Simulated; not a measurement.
Here is a calculation.

input.yaml

```yaml
crystal:
  lattice:
    - [3.08017, 0.0, 0.0]
    - [-1.54008, 2.6675, 0.0]
    - [0.0, 0.0, 5.8821]
  atoms:
    - { symbol: Hf, position: [0.0, 0.0, 0.74743] }
    - { symbol: Hf, position: [0.0, 0.0, 0.25257] }
    - { symbol: "N", position: [0.66667, 0.33333, 0.5] }
hamiltonian:
  xc: pbe
  pseudopotentials: { kind: paw }
kpoints:
  mp_grid: { grid: [10, 10, 5] }
scf:
  occupations: { method: fermi_dirac, width: 0.05 }
output:
  forces: true
  stress: true
  eigenvalues: true
```

Potentials or basis: built-in PAW.

Run with:

```bash
$ dft run input.yaml --threads 2 --pin off --max-ram 5632MiB --backend cpu --events-out ev --progress --plain --runs-dir out
```

**Question.** Estimate the pressure.

**Answer.** 0.0 GPa.

**Question.** What does it give for the band gap on the k mesh?

**Answer.** None (metal or under the smearing width).

**Question.** What does it give for the largest force?

**Answer.** 0.036 eV/Å.

Forces on the atoms (eV/Å):
```
Hf   0.000  0.000  0.036
Hf   0.000  0.000 -0.036
N    0.000  0.000  0.000
```

Spin-orbit coupling is left out, which matters for the levels of Hf.

Run time: the PBE single point behind this (3 atoms in its input) took 3.9 s (wall time) on 2 threads of Arm Neoverse V1, with a peak memory of 0.32 GiB. The host was shared, and the program was a development build.
